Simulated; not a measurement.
**BaMgF4: the cell at several levels of theory**

How does the equilibrium cell of BaMgF4, fluorite host depend on the functional? It is relaxed with PBE, r2SCAN and PBEsol. This is a trial cell built on a prototype, not taken from a measured structure, and it needn't be the compound's ground state.

Program: an electronic-structure code. PAW datasets, plane waves, zero pressure. No spin polarisation and no zero-point or thermal motion; the cell was built from a prototype and may be hypothetical.

## 1. The structure to begin with

This is the cell as the run starts from it, not yet at rest; its lengths are not the crystal's.

Space group P4/mmm (No. 123), tetragonal; a = 3.922 Å, c = 5.546 Å in the conventional setting, 14.22 Å³ an atom. Mg has 8 F at 2.40 Å; F has 2 Ba at 2.40 Å and 2 Mg at 2.40 Å; Ba has 8 F at 2.40 Å.

The structure in full:

```
Mg F Ba
1.0
     3.92171    0.00000    0.00000
     0.00000    3.92171    0.00000
     0.00000    0.00000    5.54614
Mg F Ba
1 4 1
Direct
  0.00000 0.00000 0.00000
  0.00000 0.50000 0.75000
  0.00000 0.50000 0.25000
  0.50000 0.00000 0.25000
  0.50000 0.00000 0.75000
  0.50000 0.50000 0.50000
```

## 2. Relaxing with PBE

input.yaml

```yaml
crystal:
  lattice:
    - [3.92171284, 0.0, 0.0]
    - [0.0, 3.92171284, 0.0]
    - [0.0, 0.0, 5.54613949]
  atoms:
    - { symbol: Mg, position: [0.0, 0.0, 0.0] }
    - { symbol: F, position: [0.0, 0.5, 0.75] }
    - { symbol: F, position: [0.0, 0.5, 0.25] }
    - { symbol: Ba, position: [0.5, 0.5, 0.5] }
    - { symbol: F, position: [0.5, 0.0, 0.25] }
    - { symbol: F, position: [0.5, 0.0, 0.75] }
kpoints:
  mp_grid: { grid: [6, 6, 4] }
hamiltonian:
  xc: pbe
scf:
  occupations: { method: fermi_dirac, width: 0.02 }
relax:
  f_tol: 0.005
  cell: {}
output:
  write_density: true
  write_potential: true
  elf: true
  volumetric_format: npy
```

Started as:

```sh
dft run input.yaml --threads 4 --pin off --max-ram 6451MiB --backend cpu --events-out ev --progress --plain --runs-dir out
```

Log:

```text
Warning: RAYON_NUM_THREADS=4 ignored (pool sized by the plan → 4); use --threads N
Engine: dft, aarch64-unknown-linux-gnu
Pseudopotentials: kind: paw
Pseudopotential: Mg, paw, valence charge 10, recommended cutoff 420 eV (normal), Mg.paw
Pseudopotential: F, paw, valence charge 7, recommended cutoff 420 eV (normal), F.paw
Pseudopotential: Ba, paw, valence charge 10, recommended cutoff 420 eV (normal), Ba.paw
Functional definition: PBE
  parameter kappa = 0.804
  parameter beta = 0.06672455060314922
  exchange = pbe_x(kappa = kappa, mu = beta*pi^2/3)
  correlation = pbe_c(beta = beta)
Crystal: 6 atoms, lattice volume = 85.299 Å³
Basis set: ecut = 420 eV, 1675 PW (Γ), exchange–correlation on 54×54×80 points (8 copies of the dense FFT grid, shifted against one another)
Bands: 30, of which v1, the nominal top of the filled ones, is band 24 counted from 1 (23 counted from 0)
Symmetry: 16 space group operations
Space group: P4/mmm (ITA 123), of the structure as read, at distance tolerance 4.4e-5 Å
k-points: 30 of 144
Non-local potential: Mg, projectors of the file, l = 0: 3, l = 1: 2, l = 2: 1
Non-local potential: F, projectors of the file, l = 0: 2, l = 1: 2, l = 2: 1
Non-local potential: Ba, projectors of the file, l = 0: 3, l = 1: 2, l = 2: 2, l = 3: 2
PAW form: soft (Blöchl's): semilocal exchange-correlation on the pseudo side does not see the compensation charge
PAW one-centre angular grid: Mg, 110 points (default); XC on 64 Gauss nodes
PAW one-centre angular grid: F, 110 points (default); XC on 64 Gauss nodes
PAW one-centre angular grid: Ba, 194 points (default); XC on 64 Gauss nodes
Initial density: superposition of atomic densities (neutral atoms: chi_scale 0, normalization atom), corrected by the library's trained network
Initial wavefunctions: pseudopotential atomic-orbital guess
Functional: x = pbe(κ = 0.804, μ = 0.2195149727645171), c = pbe(β = 0.06672455060314922)
SCF iter   1: F=—  HF=-11114.910607 eV  |F-HF|=—  |Δ(HF+E_count)|=         —  Δρ=1.84e-3  dr2=5.51e-3  ethr=1.77e-3  ⟨swp⟩=8.7  Hψ=4868  notcnv=0
preconditioner: auto → Resta (q_TF=auto, 2.479 Å⁻¹)  ε∞=3.2  [insulator: Δε(μ)=4.740 eV  Ē_g=16.958 eV  σ=0.020 eV  W_gap=1.00  n_scr=20 (ndim 8)  ℏωp=25.4 eV  f_vac=0.106  D(μ)=0.00/eV (n_scr^D=0)  ε∞_Penn≈3.2]
SCF iter   2: F=—  HF=-11114.909910 eV  |F-HF|=—  |Δ(HF+E_count)|=   6.96e-4  Δρ=9.31e-4  dr2=1.18e-3  ethr=1.15e-5  ⟨swp⟩=2.5  Hψ=1995  notcnv=0  defer=37
SCF iter   3: F=—  HF=-11114.909966 eV  |F-HF|=—  |Δ(HF+E_count)|=   5.59e-5  Δρ=5.50e-4  dr2=2.82e-4  ethr=2.46e-6  ⟨swp⟩=2.0  Hψ=1525  notcnv=0  defer=37
SCF iter   4: F=—  HF=-11114.909971 eV  |F-HF|=—  |Δ(HF+E_count)|=   4.86e-6  Δρ=1.40e-4  dr2=1.89e-5  ethr=5.87e-7  ⟨swp⟩=2.0  Hψ=1457  notcnv=0  defer=37
SCF iter   5: F=—  HF=-11114.909828 eV  |F-HF|=—  |Δ(HF+E_count)|=   1.43e-4  Δρ=5.19e-5  dr2=1.73e-6  ethr=3.95e-8  ⟨swp⟩=2.0  Hψ=1566  notcnv=0  defer=37
SCF iter   6: F=—  HF=-11114.909828 eV  |F-HF|=—  |Δ(HF+E_count)|=   2.66e-8  Δρ=1.91e-5  dr2=3.02e-7  ethr=3.61e-9  ⟨swp⟩=2.1  Hψ=1546  notcnv=0  defer=37
SCF iter   7: F=-11114.909828 eV  HF=-11114.909828 eV  |F-HF|=1.40e-8  |Δ(HF+E_count)|=   7.63e-8  Δρ=3.13e-6  dr2=6.84e-9  ethr=2.08e-10  ⟨swp⟩=8.6  Hψ=6120  notcnv=0
SCF 1 converged in 7 iterations: F = -11114.909828 eV  dr2 = 6.84e-9
relax step   1: F+E_penalty+E_count = -11114.90982821 eV  Δ(F+E_penalty+E_count) = +0.000e0 eV  max|allowed force component| = 2.695e0 eV/Å  Δτ_max = 0.0000 Å  P = +14.056 GPa  Ω = 85.299 Å³  (7 SCF iters, dr2 threshold 1.00e-7 eV, accepted)
Crystal: 6 atoms, lattice volume = 92.450 Å³
Basis set: ecut = 420 eV, 1827 PW (Γ), exchange–correlation on 54×54×80 points (8 copies of the dense FFT grid, shifted against one another)
Initial density: handed on by an earlier stage of this run
Initial wavefunctions: those handed on with the density
iter 1 solved again at ethr=4.23e-4 eV; its pass at ethr=3.10e-3 eV (dr2=2.03e-1 eV) is discarded
SCF iter   1: F=—  HF=-11116.296979 eV  |F-HF|=—  |Δ(HF+E_count)|=         —  Δρ=2.05e-2  dr2=2.04e-1  ethr=4.23e-4  ⟨swp⟩=1.7  Hψ=5490  notcnv=0
preconditioner: auto → Resta (q_TF=auto, 2.446 Å⁻¹)  ε∞=3.2  [insulator: Δε(μ)=5.043 eV  Ē_g=16.471 eV  σ=0.020 eV  W_gap=1.00  n_scr=20 (ndim 8)  ℏωp=24.4 eV  f_vac=0.124  D(μ)=0.00/eV (n_scr^D=0)  ε∞_Penn≈3.2]
SCF iter   2: F=—  HF=-11116.241856 eV  |F-HF|=—  |Δ(HF+E_count)|=   5.51e-2  Δρ=1.02e-2  dr2=5.62e-2  ethr=4.23e-4  ⟨swp⟩=4.2  Hψ=1847  notcnv=0
SCF iter   3: F=—  HF=-11116.225399 eV  |F-HF|=—  |Δ(HF+E_count)|=   1.65e-2  Δρ=1.76e-3  dr2=2.38e-3  ethr=1.17e-4  ⟨swp⟩=3.1  Hψ=1927  notcnv=0  defer=36
SCF iter   4: F=—  HF=-11116.225554 eV  |F-HF|=—  |Δ(HF+E_count)|=   1.55e-4  Δρ=1.51e-3  dr2=1.29e-3  ethr=4.95e-6  ⟨swp⟩=2.0  Hψ=1636  notcnv=0  defer=36
SCF iter   5: F=—  HF=-11116.225296 eV  |F-HF|=—  |Δ(HF+E_count)|=   2.58e-4  Δρ=2.24e-4  dr2=2.71e-5  ethr=2.69e-6  ⟨swp⟩=2.0  Hψ=1519  notcnv=0  defer=36
SCF iter   6: F=—  HF=-11116.225191 eV  |F-HF|=—  |Δ(HF+E_count)|=   1.05e-4  Δρ=3.60e-5  dr2=1.39e-6  ethr=5.65e-8  ⟨swp⟩=2.0  Hψ=1594  notcnv=0  defer=36
SCF iter   7: F=-11116.225194 eV  HF=-11116.225194 eV  |F-HF|=3.38e-7  |Δ(HF+E_count)|=   3.15e-6  Δρ=1.05e-5  dr2=1.18e-7  ethr=1.25e-9  ⟨swp⟩=10.3  Hψ=7379  notcnv=0
SCF 2 converged in 7 iterations: F = -11116.225194 eV  dr2 = 1.18e-7
  Residual-converged pass: ⟨swp⟩=1.0  Hψ=1021  notcnv=0  max |occ|·‖R‖ = 6.9e-9 eV (tolerance 1.0e-8 eV)  dr2=1.18e-7  dr2_onsite=7.81e-9  max |Δocc| = 0.0e0
relax step   2: F+E_penalty+E_count = -11116.22519416 eV  Δ(F+E_penalty+E_count) = -1.315e0 eV  max|allowed force component| = 1.239e-1 eV/Å  Δτ_max = 0.1950 Å  P = -0.824 GPa  Ω = 92.450 Å³  energy of the carried Pulay correction = -2.305e-2 eV  (7 SCF iters, dr2 threshold 6.00e-7 eV, accepted)
Crystal: 6 atoms, lattice volume = 88.948 Å³
Basis set: ecut = 420 eV, 1755 PW (Γ), exchange–correlation on 54×54×80 points (8 copies of the dense FFT grid, shifted against one another)
iter 1 solved again at ethr=8.63e-5 eV; its pass at ethr=3.10e-3 eV (dr2=4.14e-2 eV) is discarded
SCF iter   1: F=—  HF=-11116.326264 eV  |F-HF|=—  |Δ(HF+E_count)|=         —  Δρ=9.24e-3  dr2=4.26e-2  ethr=8.63e-5  ⟨swp⟩=2.8  Hψ=7155  notcnv=0
preconditioner: auto → Resta (q_TF=auto, 2.462 Å⁻¹)  ε∞=3.3  [insulator: Δε(μ)=4.893 eV  Ē_g=16.364 eV  σ=0.020 eV  W_gap=1.00  n_scr=20 (ndim 8)  ℏωp=24.9 eV  f_vac=0.104  D(μ)=0.00/eV (n_scr^D=0)  ε∞_Penn≈3.3]
SCF iter   2: F=—  HF=-11116.319085 eV  |F-HF|=—  |Δ(HF+E_count)|=   7.18e-3  Δρ=4.61e-3  dr2=1.09e-2  ethr=8.63e-5  ⟨swp⟩=3.7  Hψ=1619  notcnv=0
SCF iter   3: F=—  HF=-11116.318804 eV  |F-HF|=—  |Δ(HF+E_count)|=   2.81e-4  Δρ=1.47e-3  dr2=1.29e-3  ethr=2.28e-5  ⟨swp⟩=3.3  Hψ=1720  notcnv=0
SCF iter   4: F=—  HF=-11116.318674 eV  |F-HF|=—  |Δ(HF+E_count)|=   1.30e-4  Δρ=4.25e-4  dr2=1.78e-4  ethr=2.69e-6  ⟨swp⟩=2.0  Hψ=1722  notcnv=0
SCF iter   5: F=—  HF=-11116.318625 eV  |F-HF|=—  |Δ(HF+E_count)|=   4.86e-5  Δρ=8.92e-5  dr2=1.17e-5  ethr=3.71e-7  ⟨swp⟩=2.0  Hψ=1566  notcnv=0
SCF iter   6: F=—  HF=-11116.318632 eV  |F-HF|=—  |Δ(HF+E_count)|=   6.87e-6  Δρ=2.44e-5  dr2=6.83e-7  ethr=2.44e-8  ⟨swp⟩=2.6  Hψ=1520  notcnv=0
SCF iter   7: F=-11116.318633 eV  HF=-11116.318633 eV  |F-HF|=1.12e-7  |Δ(HF+E_count)|=   7.61e-7  Δρ=6.34e-6  dr2=4.56e-8  ethr=1.25e-9  ⟨swp⟩=11.5  Hψ=7767  notcnv=0
SCF 3 converged in 7 iterations: F = -11116.318633 eV  dr2 = 4.56e-8
  Residual-converged pass: ⟨swp⟩=1.0  Hψ=1021  notcnv=0  max |occ|·‖R‖ = 7.1e-9 eV (tolerance 1.0e-8 eV)  dr2=4.56e-8  dr2_onsite=5.88e-10  max |Δocc| = 0.0e0
relax step   3: F+E_penalty+E_count = -11116.31863322 eV  Δ(F+E_penalty+E_count) = -9.344e-2 eV  max|allowed force component| = 2.318e-1 eV/Å  Δτ_max = 0.0573 Å  P = +0.117 GPa  Ω = 88.948 Å³  energy of the carried Pulay correction = -1.200e-2 eV  (7 SCF iters, dr2 threshold 6.00e-7 eV, accepted)
[... from here on, the SCF cycles and remarks between the steps are left out ...]
relax step   4: F+E_penalty+E_count = -11116.33561642 eV  Δ(F+E_penalty+E_count) = -1.698e-2 eV  max|allowed force component| = 2.679e-2 eV/Å  Δτ_max = 0.0277 Å  P = -0.094 GPa  Ω = 90.099 Å³  energy of the carried Pulay correction = -1.568e-2 eV  (5 SCF iters, dr2 threshold 6.00e-7 eV, accepted)
relax step   5: F+E_penalty+E_count = -11116.33643818 eV  Δ(F+E_penalty+E_count) = -8.218e-4 eV  max|allowed force component| = 6.336e-4 eV/Å  Δτ_max = 0.0029 Å  P = -0.020 GPa  Ω = 89.934 Å³  energy of the carried Pulay correction = -1.515e-2 eV  (5 SCF iters, dr2 threshold 5.34e-8 eV, accepted)
relax step   6: F+E_penalty+E_count = -11116.37187580 eV  Δ(F+E_penalty+E_count) = -3.544e-2 eV  max|allowed force component| = 3.820e-3 eV/Å  Δτ_max = 0.0000 Å  P = +0.676 GPa  Ω = 89.934 Å³  stress off target by 1.44e0 GPa  SCF on the basis re-selected at this cell (its energy is not comparable with the rows above)  (6 SCF iters)
relax step   7: F+E_penalty+E_count = -11116.37335485 eV  Δ(F+E_penalty+E_count) = -1.479e-3 eV  max|allowed force component| = 1.104e-2 eV/Å  Δτ_max = 0.0004 Å  P = +0.232 GPa  Ω = 90.333 Å³  energy of the carried Pulay correction = -1.345e-3 eV  (5 SCF iters, dr2 threshold 6.00e-7 eV, accepted)
relax step   8: F+E_penalty+E_count = -11116.37281255 eV  Δ(F+E_penalty+E_count) = +5.423e-4 eV  max|allowed force component| = 2.214e-3 eV/Å  Δτ_max = 0.0005 Å  P = +0.030 GPa  Ω = 90.552 Å³  energy of the carried Pulay correction = -2.093e-3 eV  (4 SCF iters, dr2 threshold 2.37e-7 eV, accepted)
relax step   9: F+E_penalty+E_count = -11116.37498208 eV  Δ(F+E_penalty+E_count) = -2.170e-3 eV  max|allowed force component| = 2.080e-3 eV/Å  Δτ_max = 0.0000 Å  P = +0.047 GPa  Ω = 90.552 Å³  stress off target by 8.41e-2 GPa  SCF on the basis re-selected at this cell (its energy is not comparable with the rows above)  (6 SCF iters)
relax step  10: F+E_penalty+E_count = -11116.37484168 eV  Δ(F+E_penalty+E_count) = +1.404e-4 eV  max|allowed force component| = 2.727e-5 eV/Å  Δτ_max = 0.0002 Å  P = -0.000 GPa  Ω = 90.599 Å³  energy of the carried Pulay correction = -1.520e-4 eV  (4 SCF iters, dr2 threshold 1.77e-8 eV, accepted)
iter 1 solved again at ethr=1.22e-6 eV; its pass at ethr=3.10e-3 eV (dr2=5.85e-4 eV) is discarded
SCF iter   1: F=—  HF=-11116.375392 eV  |F-HF|=—  |Δ(HF+E_count)|=         —  Δρ=1.35e-5  dr2=4.32e-8  ethr=1.22e-6  ⟨swp⟩=3.2  Hψ=7592  notcnv=0
eigensolver tolerance schedule: the retry pair's looser diagonalisation over-reported the residual by 13544.95 of it (diagonalisation noise at an unbounded share of the residual, at the tolerance the schedule requests for it); recorded, not acted on — ethr = c·dr2/N_el stays at c = 1.0e-1
preconditioner: auto → Resta (q_TF=auto, 2.454 Å⁻¹)  ε∞=3.3  [insulator: Δε(μ)=5.116 eV  Ē_g=16.403 eV  σ=0.020 eV  W_gap=1.00  n_scr=20 (ndim 8)  ℏωp=24.7 eV  f_vac=0.109  D(μ)=0.00/eV (n_scr^D=0)  ε∞_Penn≈3.3]
SCF iter   2: F=—  HF=-11116.375007 eV  |F-HF|=—  |Δ(HF+E_count)|=   3.85e-4  Δρ=6.55e-6  dr2=2.09e-8  ethr=8.99e-11  ⟨swp⟩=3.5  Hψ=2252  notcnv=0
SCF iter   3: F=—  HF=-11116.375007 eV  |F-HF|=—  |Δ(HF+E_count)|=  2.91e-11  Δρ=3.82e-6  dr2=6.26e-9  ethr=4.36e-11  ⟨swp⟩=2.9  Hψ=1468  notcnv=0
SCF iter   4: F=—  HF=-11116.375007 eV  |F-HF|=—  |Δ(HF+E_count)|=   6.85e-9  Δρ=1.21e-6  dr2=8.17e-10  ethr=1.30e-11  ⟨swp⟩=2.0  Hψ=1527  notcnv=0
SCF iter   5: F=—  HF=-11116.375007 eV  |F-HF|=—  |Δ(HF+E_count)|=  1.38e-10  Δρ=7.91e-7  dr2=2.74e-10  ethr=1.70e-12  ⟨swp⟩=2.0  Hψ=1616  notcnv=0
SCF iter   6: F=-11116.375007 eV  HF=-11116.375007 eV  |F-HF|=5.64e-11  |Δ(HF+E_count)|=  2.51e-10  Δρ=2.25e-7  dr2=1.86e-11  ethr=1.00e-12  ⟨swp⟩=5.5  Hψ=5261  notcnv=0
SCF 11 converged in 6 iterations: F = -11116.375007 eV  dr2 = 1.86e-11
relax step  11: F+E_penalty+E_count = -11116.37500707 eV  Δ(F+E_penalty+E_count) = -1.654e-4 eV  max|allowed force component| = 4.697e-5 eV/Å  Δτ_max = 0.0000 Å  P = +0.001 GPa  Ω = 90.599 Å³  stress off target by 3.06e-3 GPa  SCF on the basis re-selected at this cell (its energy is not comparable with the rows above)  (6 SCF iters)
basis re-selected at this cell: Δ(F+E_penalty+E_count) = -1.654e-4 eV, ΔP = +0.001 GPa vs the last step (what re-selecting the basis moved, of the pressure what is left beyond the Pulay correction that the steps carried, after the strain that the cell walked since its last selection, with what the two solves' SCF thresholds leave and, on support functions, any second-order correction that the steps lacked; it is no measure of the basis error at this ecutwfc). This SCF's stress stands 3.06e-3 GPa from its target on what of the cell is left free (relax.cell.stress_tol is 5.00e-2 GPa) and its largest allowed force component is 4.70e-5 eV/Å (relax.f_tol is 5.00e-3 eV/Å): within both
SCF converged after 6 iterations
Free energy (F): -11116.375007 eV
Harris-Foulkes:  -11116.375007 eV  (|F-HF|=5.64e-11)
Internal energy: -11116.375007 eV  (E = F + TS)
E sigma→0 (E₀):  -11116.375007 eV
Fermi energy:    6.283415 eV
--- Per-component energies (eV) ---
  E_band       = -491.426020
  E_kinetic    = 1075.816019
  E_local      = -4315.848577  (includes V_loc(G=0)·N_el)
  E_nonlocal   = 445.358870
  E_hartree    = 1610.310961
  E_xc         = -519.988610
  E_vxc        = -586.850123  (∫ρ·V_xc dr)
  E_paw        = -6321.446175  (= ΣΔE_a)
  E_vpaw       = -330.532427  (= ΣTr[D̂ρ^β])
  E_aug_tail   = 0.008225  (compensation charges beyond the density's cutoff)
  E_ewald      = -3090.585720
  E_smearing   = -0.000000  (= −TS)
  E_closure    = 0.000000  (closes the sum)
  Σ components = -11116.375007   (vs F -11116.375007, Δ=0.00e0)
--- Forces (eV/Å), atoms counted from 1 ---
  atom   1  Mg    -0.00000000    -0.00000000    -0.00000000
  atom   2  F     -0.00000000     0.00000000    -0.00004697
  atom   3  F      0.00000000     0.00000000     0.00004697
  atom   4  Ba    -0.00000000    -0.00000000     0.00000000
  atom   5  F     -0.00000000     0.00000000     0.00004697
  atom   6  F      0.00000000     0.00000000    -0.00004697
  max |Σ_I F_I| component: 1.39e-17 eV/Å
--- Stress (GPa, compression-positive) ---
       -0.000525       0.000000       0.000000
        0.000000      -0.000525       0.000000
        0.000000       0.000000       0.003063
  P = ⅓ Tr σ = 0.0007 GPa (0.007 kbar)
--- Band table (eV; the first three rows and the last of 30) ---
  k-point 0: bands = ["-69.1422", "-35.9234", "-35.8790", "-35.8790", "-19.6572", "-16.2405", "-16.1707", "-15.9131", "-15.6233", "-4.6224", "-4.6224", "-4.2164", "0.9616", "1.5679", "1.6507", "1.6507", "1.7444", "1.7444", "3.2642", "3.2642", "3.2653", "3.2653", "3.3272", "3.3706", "8.8257", "11.1645", "12.0222", "13.7412", "14.1366", "15.5361"]
  k-point 1: bands = ["-69.1422", "-35.9234", "-35.8790", "-35.8790", "-19.6498", "-16.4607", "-15.9506", "-15.9011", "-15.6365", "-4.6186", "-4.6186", "-4.2581", "1.1979", "1.3812", "1.3812", "1.7433", "2.0225", "2.0225", "3.0466", "3.0834", "3.1284", "3.1284", "3.4065", "3.4065", "9.2090", "11.0603", "12.1846", "13.2277", "14.1538", "15.4514"]
  k-point 2: bands = ["-69.1422", "-35.9234", "-35.8790", "-35.8790", "-19.6423", "-16.5654", "-15.8877", "-15.8463", "-15.6509", "-4.6148", "-4.6148", "-4.2989", "1.2539", "1.2539", "1.5379", "2.0152", "2.1616", "2.1616", "2.6271", "2.7462", "3.0647", "3.0647", "3.4730", "3.4730", "9.7776", "10.6786", "12.3493", "13.0506", "14.1714", "15.3124"]
  k-point 29: bands = ["-69.1421", "-35.9226", "-35.8811", "-35.8811", "-19.2911", "-16.1666", "-16.1666", "-15.9670", "-15.9670", "-4.9813", "-4.9813", "-4.8804", "0.3866", "0.8882", "1.5503", "1.5503", "1.7855", "2.4948", "3.1823", "3.4117", "3.4228", "3.5370", "3.5980", "3.5980", "9.8215", "13.5639", "13.5639", "13.9055", "14.9588", "15.1427"]
--- Relaxed structure (8 steps of the walk, 8 accepted, 3 SCFs on fresh bases) ---
  F+E_penalty+E_count = -11116.37500707 eV   max|allowed force component| = 4.697e-5 eV/Å   (the final SCF, on the basis selected at the relaxed cell)
  cell:  # Å, volume = 90.5990 Å³
    - [3.903967639437581, -2.1032059102935555e-33, 0.0]
    - [-1.4168825029829752e-33, 3.903967639437581, 0.0]
    - [0.0, 0.0, 5.944439118679067]
  atoms:
    - { symbol: Mg, position: [2.9620710085968336e-34, 2.81036258465823e-34, 0.0] }
    - { symbol: F, position: [1.549264329732554e-33, 0.49999999999999994, 0.7910698802766187] }
    - { symbol: F, position: [-1.4032469699585593e-33, 0.49999999999999994, 0.20893011972338124] }
    - { symbol: Ba, position: [0.49999999999999994, 0.49999999999999994, 0.5] }
    - { symbol: F, position: [0.49999999999999994, 5.143059446736324e-34, 0.20893011972338124] }
    - { symbol: F, position: [0.49999999999999994, -2.8065259121877055e-34, 0.7910698802766187] }
```

Wall time 16 s (4 threads of Arm Neoverse V1, shared host); peak memory 0.44 GiB.

Step by step:

```
step  energy change (meV/atom)  largest force (eV/Å)  pressure (GPa)  volume (Å³/atom)
   1                       0.0                2.6948           14.06            14.216
   2                    -219.2                0.1239           -0.82            15.408
   3                    -234.8                0.2318            0.12            14.825
   4                    -237.6                0.0268           -0.09            15.017
   5                    -237.8                0.0006           -0.02            14.989
   6                    -243.7                0.0038            0.68            14.989
   7                    -243.9                0.0110            0.23            15.055
   8                    -243.8                0.0022            0.03            15.092
   9                    -244.2                0.0021            0.05            15.092
  10                    -244.2                0.0000            0.00            15.100
  11                    -244.2                0.0000            0.00            15.100
```

Steps 6, 9 solve the same cell on a plane-wave basis chosen anew, so the energy can jump there without a move.

The table lists every geometry solved, with passes on a fresh basis, whose energies don't compare exactly with the rows above.

```
                       before   after   change
                a (Å)   3.922   3.904  -0.45 %
                c (Å)   5.546   5.944  +7.18 %
     volume (Å³/atom)  14.216  15.100  +6.21 %
shortest distance (Å)   2.402   2.314  -3.66 %
          space group  P4/mmm  P4/mmm     same
```

Density in a lattice plane of the grid's cell (edges 3.90 and 5.94 Å, at 0.000 of the third edge), which holds Mg and F.

Ten even steps from '0' (0.00 e/Å³) to '9' (31.44 e/Å³):
```
5300000000000003
0000000000000000
0000000121000000
0000001343100000
0000000232000000
0000000000000000
0000000000000000
0000000000000000
0000000000000000
0000000000000000
0000000000000000
0000000000000000
0000000000000000
0000000000000000
0000000232000000
0000001343100000
0000000121000000
0000000000000000
5300000000000003
9610000000000016
```
Columns run along the first of these edges and rows up along the second, over one cell in 16 and 20 even steps from the bottom left corner. Atoms in the plane (fractional): Mg at (0.00, 0.00), F at (0.50, 0.21), F at (0.50, 0.79).

ELF in the same plane.

Ten even steps from '0' (0.00) to '9' (0.81):
```
4441023444320144
4410269999962014
0001699989996100
0003799757997300
0002699878996200
0002479999974200
0001246787642100
0000012333210000
0000000000000000
0000000000000000
0000000000000000
0000012333210000
0001246787642100
0002479999974200
0002699878996200
0003799757997300
0001699989996100
4410269999962014
4441023444320144
2342000000000243
```
Columns run along the first of these edges and rows up along the second, over one cell in 16 and 20 even steps from the bottom left corner. Atoms in the plane (fractional): Mg at (0.00, 0.00), F at (0.50, 0.21), F at (0.50, 0.79).

Both are smooth fields of the valence electrons: close to the nuclei they are not physical.

Outside the cores ELF peaks at 0.82 in the shell around F, 0.6 Å from F.

(Part 1 of 3 ends here.)
